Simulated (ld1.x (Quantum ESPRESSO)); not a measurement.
# A PAW potential for niobium, from input to tests, part 2 of 2

Task: generate the file, and judge it by its errors in other configurations, its logarithmic derivatives, its ghosts and its cutoff.

ld1.x (Quantum ESPRESSO) 7.5; PBEsol, scalar-relativistic. Earlier steps stand in the parts before.

**3. Configuration tests**

Nb.test.in reads:

```
 &input
   title='Nb', zed=41., rel=1, dft='PBESOL', iswitch=2,
   config='[Kr] 4d3 5s0 5p0'
 /
 &test
   file_pseudo='Nb.UPF', nconf=8,
   configts(1)='4s2 4p6 4d3 5s0 5p0',
   configts(2)='4s2 4p6 4d4 5s1 5p0',
   configts(3)='4s2 4p6 4d4 5s0 5p0',
   configts(4)='4s2 4p6 4d2 5s0 5p0',
   configts(5)='4s2 4p6 4d3 5s1 5p1',
   configts(6)='4s2 4p6 4d3 5s2 5p0',
   configts(7)='4s2 4p6 4d3 5s1 5p0',
   configts(8)='4s2 4p6 4d4 5s0 5p1'
 /
```

Command:

```console
$ ld1.x < Nb.test.in > Nb.test.out
```

Nb.test.out, the pseudopotential blocks, each with the warnings that came before it:

```text
     ---------------------- Testing the pseudopotential ----------------------

     Nb
     scalar relativistic calculation

     atomic number is 41.00   valence charge is 13.00
     dft =SLA  PW   PSX  PSC   lsd =0 sic =0 latt =0  beta=0.20 tr2=1.0E-14
     mesh =1227 r(mesh) = 100.62774 xmin = -7.00 dx = 0.01250

     n l     nl             e AE (Ry)        e PS (Ry)    De AE-PS (Ry)
     1 0     4S   1( 2.00)       -5.57327       -5.57328        0.00000
     2 1     4P   1( 6.00)       -3.80928       -3.80928        0.00000
     3 2     4D   1( 3.00)       -1.40228       -1.40229        0.00000
     2 0     5S   1( 0.00)       -1.23580       -1.23581        0.00000
     3 1     5P   1( 0.00)       -0.88659       -0.88658       -0.00001

     eps = 2.4E-15  iter = 70

     Etot =   -7633.477140 Ry,   -3816.738570 Ha, -103858.747435 eV
     Etotps =  -327.719115 Ry,    -163.859558 Ha,   -4458.845711 eV

     Ekin =     161.611196 Ry,      80.805598 Ha,    2198.832343 eV
     Encl =    -334.953695 Ry,    -167.476848 Ha,   -4557.277190 eV
     Ehrt =      77.771934 Ry,      38.885967 Ha,    1058.141066 eV
     Ecxc =    -232.148550 Ry,    -116.074275 Ha,   -3158.541930 eV
     (Ecc =      -0.712168 Ry,      -0.356084 Ha,      -9.689538 eV)

     ---------------------- End of pseudopotential test ----------------------

     ---------------------- Testing the pseudopotential ----------------------

     Nb
     [...]
     n l     nl             e AE (Ry)        e PS (Ry)    De AE-PS (Ry)
     1 0     4S   1( 2.00)       -4.28870       -4.28871        0.00000
     2 1     4P   1( 6.00)       -2.53511       -2.53531        0.00019
     3 2     4D   1( 4.00)       -0.22458       -0.22467        0.00009
     2 0     5S   1( 1.00)       -0.29496       -0.29500        0.00004
     3 1     5P   1( 0.00)       -0.07976       -0.07974       -0.00002

     eps = 6.3E-15  iter = 49

     Etot =   -7634.997112 Ry,   -3817.498556 Ha, -103879.427706 eV
     Etotps =  -329.239259 Ry,    -164.619630 Ha,   -4479.528323 eV
     dEtot_ae =      -1.519972 Ry
     dEtot_ps =      -1.520144 Ry,   Delta E=       0.000172 Ry

     [...]
     ---------------------- End of pseudopotential test ----------------------

     ---------------------- Testing the pseudopotential ----------------------

     Nb
     [...]
     n l     nl             e AE (Ry)        e PS (Ry)    De AE-PS (Ry)
     1 0     4S   1( 2.00)       -4.75904       -4.75936        0.00031
     2 1     4P   1( 6.00)       -3.00825       -3.00848        0.00023
     3 2     4D   1( 4.00)       -0.68389       -0.68392        0.00003
     2 0     5S   1( 0.00)       -0.69013       -0.69023        0.00010
     3 1     5P   1( 0.00)       -0.41601       -0.41599       -0.00002

     eps = 6.9E-15  iter = 27

     Etot =   -7634.508194 Ry,   -3817.254097 Ha, -103872.775634 eV
     Etotps =  -328.750168 Ry,    -164.375084 Ha,   -4472.873904 eV
     dEtot_ae =      -1.031054 Ry
     dEtot_ps =      -1.031053 Ry,   Delta E=      -0.000000 Ry

     [...]
     ---------------------- End of pseudopotential test ----------------------

     ---------------------- Testing the pseudopotential ----------------------

     Nb
     [...]
     n l     nl             e AE (Ry)        e PS (Ry)    De AE-PS (Ry)
     1 0     4S   1( 2.00)       -6.53224       -6.53159       -0.00065
     2 1     4P   1( 6.00)       -4.74700       -4.74639       -0.00062
     3 2     4D   1( 2.00)       -2.24627       -2.24602       -0.00025
     2 0     5S   1( 0.00)       -1.86517       -1.86543        0.00026
     3 1     5P   1( 0.00)       -1.44550       -1.44546       -0.00004

     eps = 7.8E-15  iter = 27

     Etot =   -7631.661960 Ry,   -3815.830980 Ha, -103834.050648 eV
     Etotps =  -325.904014 Ry,    -162.952007 Ha,   -4434.150005 eV
     dEtot_ae =       1.815180 Ry
     dEtot_ps =       1.815101 Ry,   Delta E=       0.000079 Ry

     [...]
     ---------------------- End of pseudopotential test ----------------------

     ---------------------- Testing the pseudopotential ----------------------

     Nb
     [...]
     n l     nl             e AE (Ry)        e PS (Ry)    De AE-PS (Ry)
     1 0     4S   1( 2.00)       -4.56277       -4.56267       -0.00010
     2 1     4P   1( 6.00)       -2.79895       -2.79898        0.00002
     3 2     4D   1( 3.00)       -0.42647       -0.42652        0.00005
     2 0     5S   1( 1.00)       -0.40414       -0.40414        0.00000
     3 1     5P   1( 1.00)       -0.15294       -0.15294        0.00000

     eps = 8.9E-15  iter = 42

     Etot =   -7634.790504 Ry,   -3817.395252 Ha, -103876.616654 eV
     Etotps =  -329.032676 Ry,    -164.516338 Ha,   -4476.717611 eV
     dEtot_ae =      -1.313363 Ry
     dEtot_ps =      -1.313560 Ry,   Delta E=       0.000197 Ry

     [...]
     ---------------------- End of pseudopotential test ----------------------

     Warning: convergence not achieved
     ---------------------- Testing the pseudopotential ----------------------

     Nb
     [...]
     n l     nl             e AE (Ry)        e PS (Ry)    De AE-PS (Ry)
     1 0     4S   1( 2.00)       -4.46703       -4.46689       -0.00014
     2 1     4P   1( 6.00)       -2.70336       -2.70343        0.00006
     3 2     4D   1( 3.00)       -0.34158       -0.34166        0.00008
     2 0     5S   1( 2.00)       -0.34652       -0.34651       -0.00001
     3 1     5P   1( 0.00)       -0.10607       -0.10609        0.00001

     eps = 1.3E-13  iter =201

     Etot =   -7635.036365 Ry,   -3817.518183 Ha, -103879.961767 eV
     Etotps =  -329.278549 Ry,    -164.639275 Ha,   -4480.062892 eV
     dEtot_ae =      -1.559225 Ry
     dEtot_ps =      -1.559434 Ry,   Delta E=       0.000209 Ry

     [...]
     ---------------------- End of pseudopotential test ----------------------

     ---------------------- Testing the pseudopotential ----------------------

     Nb
     [...]
     n l     nl             e AE (Ry)        e PS (Ry)    De AE-PS (Ry)
     1 0     4S   1( 2.00)       -4.98107       -4.98105       -0.00001
     2 1     4P   1( 6.00)       -3.21809       -3.21813        0.00005
     3 2     4D   1( 3.00)       -0.83966       -0.83969        0.00003
     2 0     5S   1( 1.00)       -0.77431       -0.77431       -0.00001
     3 1     5P   1( 0.00)       -0.47711       -0.47711       -0.00000

     eps = 6.3E-15  iter = 46

     Etot =   -7634.479805 Ry,   -3817.239903 Ha, -103872.389382 eV
     Etotps =  -328.721915 Ry,    -164.360957 Ha,   -4472.489496 eV
     dEtot_ae =      -1.002665 Ry
     dEtot_ps =      -1.002800 Ry,   Delta E=       0.000135 Ry

     [...]
     ---------------------- End of pseudopotential test ----------------------

     ---------------------- Testing the pseudopotential ----------------------

     Nb
     [...]
     n l     nl             e AE (Ry)        e PS (Ry)    De AE-PS (Ry)
     1 0     4S   1( 2.00)       -4.38081       -4.38105        0.00024
     2 1     4P   1( 6.00)       -2.62802       -2.62820        0.00018
     3 2     4D   1( 4.00)       -0.30796       -0.30799        0.00003
     2 0     5S   1( 0.00)       -0.35414       -0.35425        0.00011
     3 1     5P   1( 1.00)       -0.12940       -0.12939       -0.00001

     eps = 6.7E-15  iter = 48

     Etot =   -7634.777092 Ry,   -3817.388546 Ha, -103876.434171 eV
     Etotps =  -329.019116 Ry,    -164.509558 Ha,   -4476.533126 eV
     dEtot_ae =      -1.299951 Ry
     dEtot_ps =      -1.300001 Ry,   Delta E=       0.000050 Ry

     [...]
     ---------------------- End of pseudopotential test ----------------------
```

Excitation and ionisation energies from 4s2 4p6 4d3 5s0 5p0, with the error of the potential. A star marks tests that logged a warning.

```csv
valence configuration,charge,ΔE all-electron (eV),error AE − PS (meV)
4s2 4p6 4d4 5s1 5p0,0,-20.680,+2.3
4s2 4p6 4d4 5s0 5p0,+1,-14.028,0.0
4s2 4p6 4d2 5s0 5p0,+3,24.697,+1.1
4s2 4p6 4d3 5s1 5p1,0,-17.869,+2.7
4s2 4p6 4d3 5s2 5p0 *,0,-21.214,+2.8
4s2 4p6 4d3 5s1 5p0,+1,-13.642,+1.8
4s2 4p6 4d4 5s0 5p1,0,-17.687,+0.7
```

**4. Logarithmic derivatives**

Taken from the files of the generation run. The phase is arctan(r·u′/u) with u = r·R, unwrapped, with energies in Ry. A pole is an energy at which the radial function vanishes at the test radius. The pseudo phase is shifted by a multiple of π to meet the all-electron one at the reference energy. Levels narrower than the energy grid can be missing from the poles. The last column is the largest difference on the grid between −1 and +1 Ry.

| channel | radius (bohr) | reference (Ry) | poles AE | poles PS | window around the reference with phases within 0.05 rad (Ry) | largest difference near zero (rad) |
| --- | --- | --- | --- | --- | --- | --- |
| s | 2.50 | -1.24 | -5.49, 2.38 | -5.49, 2.14 | below 3.8 | 0.010 |
| p | 2.50 | -0.89 | -3.63, 3.72 | -3.63, 3.77 | the whole range | 0.002 |
| d | 2.50 | -1.40 | -0.73 | -0.73 | the whole range | 0.000 |

Phases (rad) along the scan:

```csv
E (Ry),s AE,s PS,p AE,p PS
-8.00,1.398,1.397,1.405,1.405
-7.52,1.388,1.387,1.397,1.398
-7.04,1.374,1.374,1.388,1.388
-6.56,1.354,1.353,1.377,1.377
-6.08,1.306,1.305,1.363,1.363
-5.60,-1.165,-1.165,1.344,1.344
-5.12,-1.730,-1.731,1.315,1.315
-4.64,-1.776,-1.777,1.258,1.258
-4.16,-1.808,-1.809,1.000,1.000
-3.68,-1.842,-1.843,-1.528,-1.528
-3.20,-1.885,-1.886,-1.723,-1.723
-2.72,-1.946,-1.947,-1.791,-1.791
-2.24,-2.042,-2.043,-1.848,-1.848
-1.76,-2.220,-2.220,-1.914,-1.914
-1.28,-2.620,-2.620,-2.011,-2.011
-0.80,-3.446,-3.448,-2.182,-2.182
-0.32,-4.101,-4.107,-2.553,-2.553
0.16,-4.381,-4.388,-3.340,-3.339
0.64,-4.517,-4.526,-4.034,-4.033
1.12,-4.597,-4.607,-4.339,-4.338
1.60,-4.651,-4.664,-4.485,-4.484
2.08,-4.691,-4.708,-4.570,-4.568
2.56,-4.724,-4.746,-4.626,-4.624
3.04,-4.754,-4.782,-4.667,-4.665
3.52,-4.782,-4.822,-4.700,-4.697
4.00,-4.811,-4.871,-4.729,-4.725
4.48,-4.843,-4.940,-4.755,-4.750
4.96,-4.883,-5.057,-4.781,-4.775
```

**5. Cutoff and ghost test in a Bessel basis**

This step uses the generator's waves and projectors in a separate script. Basis: spherical Bessel functions vanishing at 20 bohr, q² up to the cutoff; potential fixed at the reference.

All-electron valence levels (Ry): 4s -5.5733, 5s -1.2358, 4p -3.8093, 5p -0.8866, 4d -1.4023. The lowest levels of each channel (Ry) by cutoff; the last column sums, over occupied levels, occupation times the distance from the level at 400 Ry. A positive value at high cutoff is not a bound level.

```
cutoff (Ry)     s #1     s #2     p #1     p #2     d #1     f #1  Σ f·Δε (mRy)
          8  -5.5648  -1.1431  -3.4397  -0.7978  -1.0050  -0.3071        3426.9
         15  -5.5730  -1.2225  -3.7775  -0.8622  -1.2227  -0.3090         730.2
         21  -5.5732  -1.2354  -3.8048  -0.8749  -1.3441  -0.3094         202.1
         35  -5.5733  -1.2358  -3.8090  -0.8862  -1.3997  -0.3097          10.2
         40  -5.5733  -1.2358  -3.8091  -0.8865  -1.4018  -0.3097           2.9
         45  -5.5733  -1.2358  -3.8093  -0.8865  -1.4021  -0.3097           1.2
         50  -5.5733  -1.2358  -3.8093  -0.8865  -1.4021  -0.3097           1.0
         60  -5.5733  -1.2358  -3.8093  -0.8866  -1.4022  -0.3098           0.8
        400  -5.5733  -1.2358  -3.8093  -0.8866  -1.4023  -0.3098           0.0
```

The sum stays within 10 mRy from 40 Ry and within 1 mRy from 50 Ry. The sum leaves out empty levels, which can need more. Ghost test: no level below the all-electron spectrum of its channel (s, p, d, f tested).

**6. Outcome**

The summary covers parts 1 to 2.

```
                                                quantity                                                           value
               cutoffs for 10 and 1 mRy, occupied levels                                                 40 Ry and 50 Ry
                                            bound ghosts                                                      none found
                            largest test error (AE − PS)  +2.8 meV, for 4s2 4p6 4d3 5s2 5p0 (this test logged a warning)
largest phase difference near zero energy, channels read                                                       0.010 rad
         lowest eigenvalue of the overlap (Bessel basis)                                                       0.005 (s)
```

**Reading.** The overlap operator is nearly singular (0.005). By total energies transferability is very good: the largest error is 2.8 meV on 21.2 eV, for 4s2 4p6 4d3 5s2 5p0. It counts as of middling hardness, with 40 Ry needed at the looser tolerance. The slowest occupied level is 4d: taken alone it needs 40 Ry to come within 1 mRy, against 25 Ry for 4p. It is free of bound ghosts as far as tested. Near zero energy the phases of the channels with partial waves agree within 0.010 rad. These are tests on the free atom; a crystal test is still owed.

The run behind this needed 4.7 s of wall time on one thread of Arm Neoverse V1. The machine was shared with other jobs.
